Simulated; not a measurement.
# Sn3Se2S: further runs on a relaxed guess

This session takes a relaxed cell of Sn3Se2S and sets out to see whether it has a gap, which orbitals make up the states near it and how charge is shared, tighten the relaxation, compute its phonons and get its elastic tensor.

Program: an electronic-structure code. Level of theory: DFT PBE, scalar-relativistic, plane waves, PAW. These are calculated values, not measurements.

1 further run of the same task is left out (it didn't finish). Runs told in other sessions of the task aren't counted.

**1. The structure to begin with**

The structure is tetragonal, space group I4/mmm (No. 139). The conventional cell has a = 4.241 Å, b = 4.241 Å, c = 17.970 Å, α = 90.00°, β = 90.00°, γ = 90.00°. Sn (site symmetry 4mm) is surrounded by 1 S at 2.92 Å and 5 Se at 3.00 to 3.07 Å. Sn (site symmetry 4/mmm) has 2 Se at 3.00 Å and 4 S at 3.00 Å in its first shell of neighbours. Se (site symmetry 4mm) is surrounded by 6 Sn at 3.00 to 3.07 Å. S (site symmetry 4/mmm) is surrounded by 6 Sn at 2.92 to 3.00 Å.

As a file:

```cif
data_structure
_symmetry_space_group_name_H-M 'I4/mmm'
_symmetry_Int_Tables_number 139
_cell_length_a 4.2414
_cell_length_b 4.2414
_cell_length_c 17.9698
_cell_angle_alpha 90.000
_cell_angle_beta 90.000
_cell_angle_gamma 90.000
_cell_volume 323.27
loop_
_atom_site_label
_atom_site_type_symbol
_atom_site_symmetry_multiplicity
_atom_site_Wyckoff_symbol
_atom_site_fract_x
_atom_site_fract_y
_atom_site_fract_z
_atom_site_occupancy
Sn1 Sn 4 e 0.50000 0.50000 0.33748 1
Sn2 Sn 2 b 0.50000 0.50000 0.00000 1
Se1 Se 4 e 0.50000 0.50000 0.16680 1
S1 S 2 a 0.00000 0.00000 0.00000 1
```

The cell was relaxed beforehand at this level, from a generated guess; it needn't be the stable form of this composition. At a tolerance of 0.02 Å it has space group I4/mmm (No. 139); it has 26.94 Å³/atom, an uncorrected energy of -0.42 eV/atom over the elements.

**2. Bands, states and charges**

Contents of input.yaml:

```yaml
crystal:
  lattice:
    - [-2.1206951, 2.1206951, 8.9848973]
    - [2.1206951, -2.1206951, 8.9848973]
    - [2.1206951, 2.1206951, -8.9848973]
  atoms:
    - { symbol: Sn, position: [0.837476, 0.837476, 0.0] }
    - { symbol: Sn, position: [0.5, 0.5, 0.0] }
    - { symbol: Sn, position: [0.162524, 0.162524, 0.0] }
    - { symbol: Se, position: [0.6668, 0.6668, 0.0] }
    - { symbol: Se, position: [0.3332, 0.3332, 0.0] }
    - { symbol: S, position: [0.0, 0.0, 0.0] }
basis:
  ecutwfc: 420
kpoints:
  mp_grid: { grid: [12, 12, 12] }
  band_path:
    path:
      - [[0.0, 0.0, 0.0], [0.0, 0.0, 0.5], [0.25, 0.25, 0.25], [0.0, 0.5, 0.0], [0.0, 0.0, 0.0], [0.5, 0.5, -0.5], [0.26392741, 0.73607259, -0.26392741]]
      - [[-0.26392741, 0.26392741, 0.26392741], [0.0, 0.0, 0.0]]
      - [[0.0, 0.0, 0.5], [-0.02785481, 0.02785481, 0.5]]
      - [[0.5, 0.5, -0.02785481], [0.5, 0.5, -0.5]]
    npoints: 14
hamiltonian:
  xc: pbe
scf:
  occupations: { method: gaussian, width: 0.01 }
  n_extra_bands: 15
output:
  forces: true
  stress: true
  eigenvalues: true
  populations: true
  dos: { projected: true, de: 0.02, nscf_kmesh: { grid: [15, 15, 15] } }
  bader: true
  write_density: true
  write_potential: true
  elf: true
  volumetric_format: npy
```

Run with:

```sh
> dft run input.yaml --threads 4 --pin off --max-ram 8192MiB --backend cpu --events-out ev --progress --plain --runs-dir out
```

Output:

```text
Warning: RAYON_NUM_THREADS=4 ignored (pool sized by the plan → 4); use --threads N
basis.fft_grid_basis auto: the FFT boxes are laid along the combinations [[1, -1, 0], [0, 1, 0], [1, 0, 1]] of the cell's own vectors, 5.998, 9.472 and 4.241 Å long. The dense box has 45×64×30 points. Along the cell's own vectors, as sized, it would have 64×64×64, 3.03 times as many. Of the 16 symmetry operations that the crystal satisfies within crystal.symmetry.tolerance (time reversal apart; of a slab, those that keep its plane) the dense box along the cell's own vectors carries 16, and the one as laid loses 14 of those. basis.fft_grid_basis: typed keeps the cell's own vectors: state it where this run's energies or levels are differenced outside the engine with another run's, or held beside a run that keeps those vectors. Those combinations have planes normal to reciprocal vector 3, as the cell's own vectors have. Each planar average written beside output.write_density, output.write_potential has a row for each plane of the box: 30. The volumetric files lie along those combinations, not along the cell's own vectors: a cube or XSF file states them, and fields.json those of NumPy files.
scf.n_extra_bands = 15 over 40 filled bands (N_el = 80.0): the run solves 55 bands
Engine: dft, aarch64-unknown-linux-gnu
Pseudopotentials: kind: paw
Pseudopotential: Sn, paw, valence charge 14, recommended cutoff 420 eV (normal), Sn.paw
Pseudopotential: Se, paw, valence charge 16, recommended cutoff 420 eV (normal), Se.paw
Pseudopotential: S, paw, valence charge 6, recommended cutoff 420 eV (normal), S.paw
Functional definition: PBE
  parameter kappa = 0.804
  parameter beta = 0.06672455060314922
  exchange = pbe_x(kappa = kappa, mu = beta*pi^2/3)
  correlation = pbe_c(beta = beta)
Crystal: 6 atoms, lattice volume = 161.633 Å³
Basis set: ecut = 420 eV, 3151 PW (Γ), FFT grids on a1−a2, a2, a1+a3, exchange–correlation on 90×128×60 points (8 copies of the dense FFT grid, shifted against one another)
Bands: 55, of which v1, the nominal top of the filled ones, is band 40 counted from 1 (39 counted from 0)
Symmetry: 16 space group operations
Space group: I4/mmm (ITA 139), of the structure as read, at distance tolerance 5.4e-5 Å
k-points: 163 of 1728
Non-local potential: Sn, projectors of the file, l = 0: 2, l = 1: 2, l = 2: 2, l = 3: 2
Non-local potential: Se, projectors of the file, l = 0: 2, l = 1: 2, l = 2: 3, l = 3: 1
Non-local potential: S, projectors of the file, l = 0: 2, l = 1: 2, l = 2: 2
PAW form: soft (Blöchl's): semilocal exchange-correlation on the pseudo side does not see the compensation charge
PAW one-centre angular grid: Sn, 590 points (default); XC on 64 Gauss nodes
PAW one-centre angular grid: Se, 590 points (default); XC on 64 Gauss nodes
PAW one-centre angular grid: S, 110 points (default); XC on 64 Gauss nodes
Initial density: superposition of atomic densities (neutral atoms: chi_scale 0, normalization atom), corrected by the library's trained network
Initial wavefunctions: pseudopotential atomic-orbital guess
Functional: x = pbe(κ = 0.804, μ = 0.2195149727645171), c = pbe(β = 0.06672455060314922)
SCF iter   1: F=—  HF=-29915.363215 eV  |F-HF|=—  |Δ(HF+E_count)|=         —  Δρ=7.92e-4  dr2=3.19e-3  ethr=1.77e-3  ⟨swp⟩=6.3  Hψ=36678  notcnv=0  defer=548
preconditioner: auto → Resta (q_TF=auto, 2.427 Å⁻¹)  ε∞=2.5  [insulator: Δε(μ)=0.147 eV  Ē_g=18.313 eV  σ=0.010 eV  W_gap=1.00  n_scr=42 (ndim 8)  ℏωp=22.6 eV  f_vac=0.009  D(μ)=0.00/eV (n_scr^D=0)  ε∞_Penn≈2.5]
SCF iter   2: F=—  HF=-29915.361053 eV  |F-HF|=—  |Δ(HF+E_count)|=   2.16e-3  Δρ=5.97e-4  dr2=9.16e-4  ethr=3.98e-6  ⟨swp⟩=2.5  Hψ=18318  notcnv=0  defer=1230
SCF iter   3: F=—  HF=-29915.360991 eV  |F-HF|=—  |Δ(HF+E_count)|=   6.21e-5  Δρ=2.01e-4  dr2=1.54e-4  ethr=1.14e-6  ⟨swp⟩=3.0  Hψ=15388  notcnv=0  defer=1230
SCF iter   4: F=—  HF=-29915.360984 eV  |F-HF|=—  |Δ(HF+E_count)|=   7.64e-6  Δρ=8.82e-5  dr2=9.86e-6  ethr=1.93e-7  ⟨swp⟩=2.0  Hψ=9591  notcnv=0  defer=1230
SCF iter   5: F=—  HF=-29915.361094 eV  |F-HF|=—  |Δ(HF+E_count)|=   1.10e-4  Δρ=1.28e-5  dr2=4.15e-7  ethr=1.23e-8  ⟨swp⟩=2.0  Hψ=12625  notcnv=0  defer=1230
SCF iter   6: F=-29915.361094 eV  HF=-29915.361094 eV  |F-HF|=1.96e-8  |Δ(HF+E_count)|=   4.13e-8  Δρ=6.74e-6  dr2=7.32e-8  ethr=1.25e-10  ⟨swp⟩=18.1  Hψ=85037  notcnv=0
SCF 1 converged in 6 iterations: F = -29915.361094 eV  dr2 = 7.32e-8
  Residual-converged pass: ⟨swp⟩=1.0  Hψ=9623  notcnv=0  max |occ|·‖R‖ = 7.0e-9 eV (tolerance 1.0e-8 eV)  dr2=7.32e-8  dr2_onsite=5.61e-8  max |Δocc| = 1.4e-34
NSCF: frozen V_eff on 130 k-points
NSCF: frozen V_eff on 288 k-points
SCF converged after 6 iterations
Free energy (F): -29915.361094 eV
Harris-Foulkes:  -29915.361094 eV  (|F-HF|=1.96e-8)
Internal energy: -29915.361094 eV  (E = F + TS)
E sigma→0 (E₀):  -29915.361094 eV
Fermi energy:    8.817475 eV
--- Per-component energies (eV) ---
  E_band       = -1079.000055
  E_kinetic    = 895.764996
  E_local      = -8184.171076  (includes V_loc(G=0)·N_el)
  E_nonlocal   = -1261.770476
  E_hartree    = 4328.736633
  E_xc         = -1455.117718
  E_vxc        = -572.877721  (∫ρ·V_xc dr)
  E_paw        = -16819.815224  (= ΣΔE_a)
  E_vpaw       = -613.435836  (= ΣTr[D̂ρ^β])
  E_aug_tail   = -0.001217  (compensation charges beyond the density's cutoff)
  E_ewald      = -7418.987011
  E_smearing   = -0.000000  (= −TS)
  E_closure    = -0.000000  (closes the sum)
  Σ components = -29915.361094   (vs F -29915.361094, Δ=0.00e0)
--- Forces (eV/Å), atoms counted from 1 ---
  atom   1  Sn    -0.00000000    -0.00000000     0.00414680
  atom   2  Sn     0.00000000    -0.00000000    -0.00000000
  atom   3  Sn     0.00000000     0.00000000    -0.00414680
  atom   4  Se    -0.00000000     0.00000000    -0.00281203
  atom   5  Se     0.00000000     0.00000000     0.00281203
  atom   6  S     -0.00000000     0.00000000     0.00000000
  max |Σ_I F_I| component: 1.30e-18 eV/Å
--- Stress (GPa, compression-positive) ---
       -0.005266       0.000000      -0.000000
        0.000000      -0.005266       0.000000
       -0.000000       0.000000       0.005301
  P = ⅓ Tr σ = -0.0017 GPa (-0.017 kbar)
--- Band table (eV; the first three rows and the last of 163) ---
  k-point 0: bands = ["-39.0113", "-39.0113", "-39.0096", "-39.0096", "-39.0066", "-39.0066", "-39.0061", "-39.0061", "-39.0060", "-39.0060", "-13.1016", "-13.0901", "-13.0840", "-13.0789", "-13.0789", "-12.9927", "-12.9820", "-12.9783", "-12.9759", "-12.9721", "-12.9721", "-12.9685", "-12.9659", "-12.9657", "-12.9657", "-5.1421", "-4.3961", "-4.1100", "2.0307", "2.0553", "3.5559", "5.2426", "5.2426", "5.3417", "5.3417", "5.3790", "5.4201", "6.3612", "6.3833", "6.3833", "12.0379", "12.1317", "12.1447", "12.3344", "12.9032", "12.9032", "13.0366", "13.2814", "13.2814", "13.5162", "13.5162", "14.5632", "14.5895", "14.5895", "16.7331"]
  k-point 1: bands = ["-39.0113", "-39.0113", "-39.0096", "-39.0096", "-39.0066", "-39.0066", "-39.0061", "-39.0060", "-39.0060", "-39.0060", "-13.1002", "-13.0892", "-13.0849", "-13.0791", "-13.0790", "-12.9913", "-12.9814", "-12.9769", "-12.9746", "-12.9723", "-12.9722", "-12.9699", "-12.9668", "-12.9661", "-12.9659", "-5.0769", "-4.3636", "-4.0813", "1.8206", "1.8531", "3.2206", "5.0916", "5.1338", "5.1738", "5.1983", "6.0058", "6.1469", "6.2559", "6.2710", "6.8913", "11.7551", "11.7760", "11.9055", "12.2091", "12.3343", "12.6945", "12.7187", "12.8630", "12.9689", "13.5818", "13.7191", "14.1882", "15.0729", "15.0732", "16.8433"]
  k-point 2: bands = ["-39.0113", "-39.0113", "-39.0096", "-39.0096", "-39.0066", "-39.0065", "-39.0061", "-39.0060", "-39.0060", "-39.0060", "-13.0965", "-13.0882", "-13.0862", "-13.0798", "-13.0796", "-12.9879", "-12.9801", "-12.9738", "-12.9734", "-12.9727", "-12.9720", "-12.9710", "-12.9689", "-12.9678", "-12.9661", "-4.8902", "-4.2764", "-4.0055", "1.4502", "1.5021", "2.6468", "4.7195", "4.7672", "5.2647", "5.3910", "5.9697", "5.9833", "7.0541", "7.3607", "7.7060", "10.3202", "10.4979", "10.5377", "11.9043", "12.1464", "12.3613", "12.7547", "12.9016", "12.9155", "13.3318", "14.5341", "14.6587", "16.2500", "16.2577", "17.0970"]
  k-point 162: bands = ["-39.0113", "-39.0113", "-39.0096", "-39.0096", "-39.0066", "-39.0066", "-39.0060", "-39.0060", "-39.0060", "-39.0060", "-13.1016", "-13.0905", "-13.0840", "-13.0788", "-13.0788", "-12.9928", "-12.9813", "-12.9782", "-12.9759", "-12.9726", "-12.9726", "-12.9686", "-12.9658", "-12.9652", "-12.9652", "-4.9615", "-4.8015", "-3.8728", "2.5481", "2.6540", "2.6958", "3.2360", "4.9879", "4.9879", "5.9600", "5.9600", "6.0057", "6.0057", "7.4720", "7.8521", "10.2590", "10.4186", "11.7291", "12.7293", "12.7293", "12.9005", "12.9005", "13.2512", "13.3999", "13.9038", "13.9038", "14.3092", "16.2527", "16.2527", "16.2751"]
--- Löwdin populations: 6 sites ---
  site symbol       q [e]
     0     Sn     13.6139
     1     Sn     13.5541
     2     Sn     13.6139
     3     Se     16.3150
     4     Se     16.3150
     5      S      6.4166
  spilling = 0.002145 (of n_electrons = 80.000000)
--- Bader charges: 6 sites ---
  site symbol  charge [e]  shift [e]
     0     Sn      0.8919     0.0000
     1     Sn      0.9566     0.0000
     2     Sn      0.8919     0.0000
     3     Se     -0.8681     0.0000
     4     Se     -0.8681     0.0000
     5      S     -1.0043     0.0000
  estimated error of the sums over rays = 3.0e-4 e
```

Wall time 62 s (4 threads of Arm Neoverse V2, shared host); peak memory 1.8 GiB.

By site:

```csv
atom,Löwdin electrons,Bader charge (e),Bader volume (Å³)
Sn1,13.61,+0.89,24.1
Sn2,13.55,+0.96,24.3
Sn3,13.61,+0.89,24.1
Se4,16.32,-0.87,30.4
Se5,16.32,-0.87,30.4
S6,6.42,-1.00,28.2
```

The Löwdin counts miss 0.17 of the 80 electrons, which the atomic orbitals do not span, so they are no charges.

bands.tsv at the labelled points (eV, zero at the valence-band top; the bands nearest the gap):

```tsv
point	band 37	band 38	band 39	band 40	band 41	band 42	band 43	band 44
Γ	-3.33	-2.39	-2.37	-2.37	3.28	3.38	3.39	3.58
X	-3.77	-3.75	-2.05	-1.79	2.49	2.53	2.96	3.66
P	-3.92	-3.20	-3.14	-1.01	1.43	3.21	3.21	4.14
N	-2.06	-0.75	-0.53	-0.12	0.39	0.78	0.79	1.19
Γ	-3.33	-2.39	-2.37	-2.37	3.28	3.38	3.39	3.58
M	-2.75	-2.75	-1.28	-0.90	1.50	1.66	2.98	3.98
S	-2.03	-1.00	-0.30	0.00	0.23	0.29	1.23	1.24
S0	-2.03	-1.00	-0.30	0.00	0.23	0.29	1.23	1.24
Γ	-3.33	-2.39	-2.37	-2.37	3.28	3.38	3.39	3.58
X	-3.77	-3.75	-2.05	-1.79	2.49	2.53	2.96	3.66
R	-3.79	-3.67	-2.04	-1.78	2.46	2.51	2.99	3.66
G	-3.79	-3.67	-2.04	-1.78	2.46	2.51	2.99	3.66
M	-2.75	-2.75	-1.28	-0.90	1.50	1.66	2.98	3.98
```

Highest filled and lowest empty level along the path:

```
distance (1/Å)  highest filled (eV)  lowest empty (eV)
          0.00                -2.37               3.28
          0.30                -1.22               1.90
          0.60                -1.41               1.53
          0.90                -1.89               2.46
          1.07                -1.70               2.28
          1.12                -1.38               1.86
          1.17                -1.12               1.55
          1.22                -1.01               1.43
          1.43                -1.02               1.24
          1.65                -0.91               0.82
          1.86                -0.09               0.12
          2.07                -0.14               0.26
          2.29                -0.97               1.25
          2.51                -1.88               2.54
          2.72                -2.37               3.28
          2.82                -2.19               2.53
          2.92                -1.54               1.76
          3.02                -0.97               1.42
          3.17                -0.89               1.48
          3.37                -0.85               1.36
          3.57                -0.68               1.16
          3.77                 0.00               0.23
          3.94                -0.31               0.66
          4.16                -1.09               1.82
          4.39                -2.04               3.03
          4.56                -1.79               2.49
          4.57                -1.79               2.48
          4.59                -1.79               2.48
          4.61                -1.78               2.46
          4.68                -1.74               2.34
          4.97                -1.24               1.42
          5.25                -0.59               1.15
          5.53                -0.90               1.49
```

States per cell in windows of 1 eV, from dos.tsv and pdos.tsv (zero at the valence-band top):

| from | to | total | Sn 5s | Sn 5p | Se 4p | S 3p |
| --- | --- | --- | --- | --- | --- | --- |
| -8 | -7 | 3.99 | 2.60 | 0.10 | 0.78 | 0.37 |
| -7 | -6 | 1.76 | 1.16 | 0.05 | 0.26 | 0.12 |
| -6 | -5 | 0.58 | 0.11 | 0.19 | 0.18 | 0.08 |
| -5 | -4 | 2.58 | 0.09 | 0.94 | 0.99 | 0.52 |
| -4 | -3 | 5.06 | 0.14 | 1.39 | 2.14 | 1.30 |
| -3 | -2 | 5.29 | 0.24 | 0.85 | 2.67 | 1.43 |
| -2 | -1 | 2.82 | 0.59 | 0.49 | 1.12 | 0.54 |
| -1 | 0 | 1.80 | 0.42 | 0.31 | 0.76 | 0.22 |
| 0 | 1 | 1.13 | 0.04 | 0.79 | 0.09 | 0.05 |
| 1 | 2 | 3.98 | 0.07 | 3.08 | 0.29 | 0.15 |
| 2 | 3 | 3.78 | 0.08 | 2.62 | 0.48 | 0.29 |
| 3 | 4 | 5.95 | 0.06 | 3.23 | 0.87 | 0.52 |
| 4 | 5 | 3.33 | 0.02 | 1.70 | 0.73 | 0.21 |
| 5 | 6 | 2.87 | 0.01 | 0.76 | 0.33 | 0.08 |

Below -8 eV lie 56 or so more states.

The maps below are laid out on this run's own conventional cell (a, b, c = 4.241, 4.241, 17.970 Å).

Density in a lattice plane of the grid's cell (edges 4.24 and 17.97 Å, at 0.000 of the third edge), which holds Sn and Se and S.

Ten even steps from ' ' (-0.02 e/Å³) to '@' (20.94 e/Å³):
```
            
            
**          
..          
            
..          
@@          
            
            
##..      ..
            
            
@@          
..          
            
..          
**          
            
            
            
```
Columns run along the first of these edges and rows up along the second, over one cell in 6 and 20 even steps from the bottom left corner. Atoms in the plane (fractional): Sn at (0.00, 0.84), Sn at (0.00, 0.50), Sn at (0.00, 0.16), Se at (0.00, 0.67), Se at (0.00, 0.33), S at (0.00, 0.00).

ELF in the same plane.

Values, 12 rows by 6 columns:
```
0.35 0.24 0.06 0.02 0.06 0.24
0.00 0.27 0.25 0.06 0.25 0.27
0.39 0.26 0.06 0.02 0.06 0.26
0.12 0.75 0.50 0.06 0.50 0.75
0.41 0.29 0.07 0.02 0.07 0.29
0.00 0.27 0.24 0.05 0.24 0.27
0.41 0.29 0.07 0.02 0.07 0.29
0.12 0.75 0.50 0.06 0.50 0.75
0.39 0.26 0.06 0.02 0.06 0.26
0.00 0.27 0.25 0.06 0.25 0.27
0.35 0.24 0.06 0.02 0.06 0.24
0.02 0.82 0.48 0.05 0.48 0.82
```
Columns run along the first of these edges and rows up along the second, over one cell in 6 and 12 even steps from the bottom left corner. Atoms in the plane (fractional): Sn at (0.00, 0.84), Sn at (0.00, 0.50), Sn at (0.00, 0.16), Se at (0.00, 0.67), Se at (0.00, 0.33), S at (0.00, 0.00).

Both are smooth fields of the valence electrons: close to the nuclei they are not physical.

The highest ELF values outside the cores: 0.87 in the shell around S, 0.8 Å from S; 0.80 in the shell around Se, 0.9 Å from Se.

**3. A run with other settings**

Contents of input.yaml:

```yaml
crystal:
  lattice:
    - [-2.1206951, 2.1206951, 8.9848973]
    - [2.1206951, -2.1206951, 8.9848973]
    - [2.1206951, 2.1206951, -8.9848973]
  atoms:
    - { symbol: Sn, position: [0.837476, 0.837476, 0.0] }
    - { symbol: Sn, position: [0.5, 0.5, 0.0] }
    - { symbol: Sn, position: [0.162524, 0.162524, 0.0] }
    - { symbol: Se, position: [0.6668, 0.6668, 0.0] }
    - { symbol: Se, position: [0.3332, 0.3332, 0.0] }
    - { symbol: S, position: [0.0, 0.0, 0.0] }
basis:
  ecutwfc: 420
kpoints:
  mp_grid: { grid: [12, 12, 12] }
hamiltonian:
  xc: pbe
scf:
  occupations: { method: gaussian, width: 0.01 }
  max_iter: 60
output:
  forces: true
  eigenvalues: true
  stress: true
magnetization:
  spin_polarized: "yes please"
```

Run with:

```sh
> dft run input.yaml --threads 4 --pin off --max-ram 8192MiB --backend cpu --events-out ev --progress --plain --runs-dir out
```

Output:

```text
Error: YAML parse error: error: line 27 column 19: invalid boolean (strict mode expects true/false)
  --> <input>:27:19
   |
25 |   stress: true
26 | magnetization:
27 |   spin_polarized: "yes please"
   |                   ^ invalid boolean (strict mode expects true/false)
```

Run time: 0.02 s. Hardware: 4 threads of Arm Neoverse V2, shared host; peak memory 0.021 GiB.

**4. Reading the log**

The program refused the input before any cycle. Its message: «line 27 column 19: invalid boolean (strict mode expects true/false)»

In the input, magnetization.spin_polarized is yes please. The key wants another kind of value (number, word, list or true/false) than the one typed.

Fix: delete magnetization.spin_polarized (the default then holds).

(Continued in part 2 of 4.)
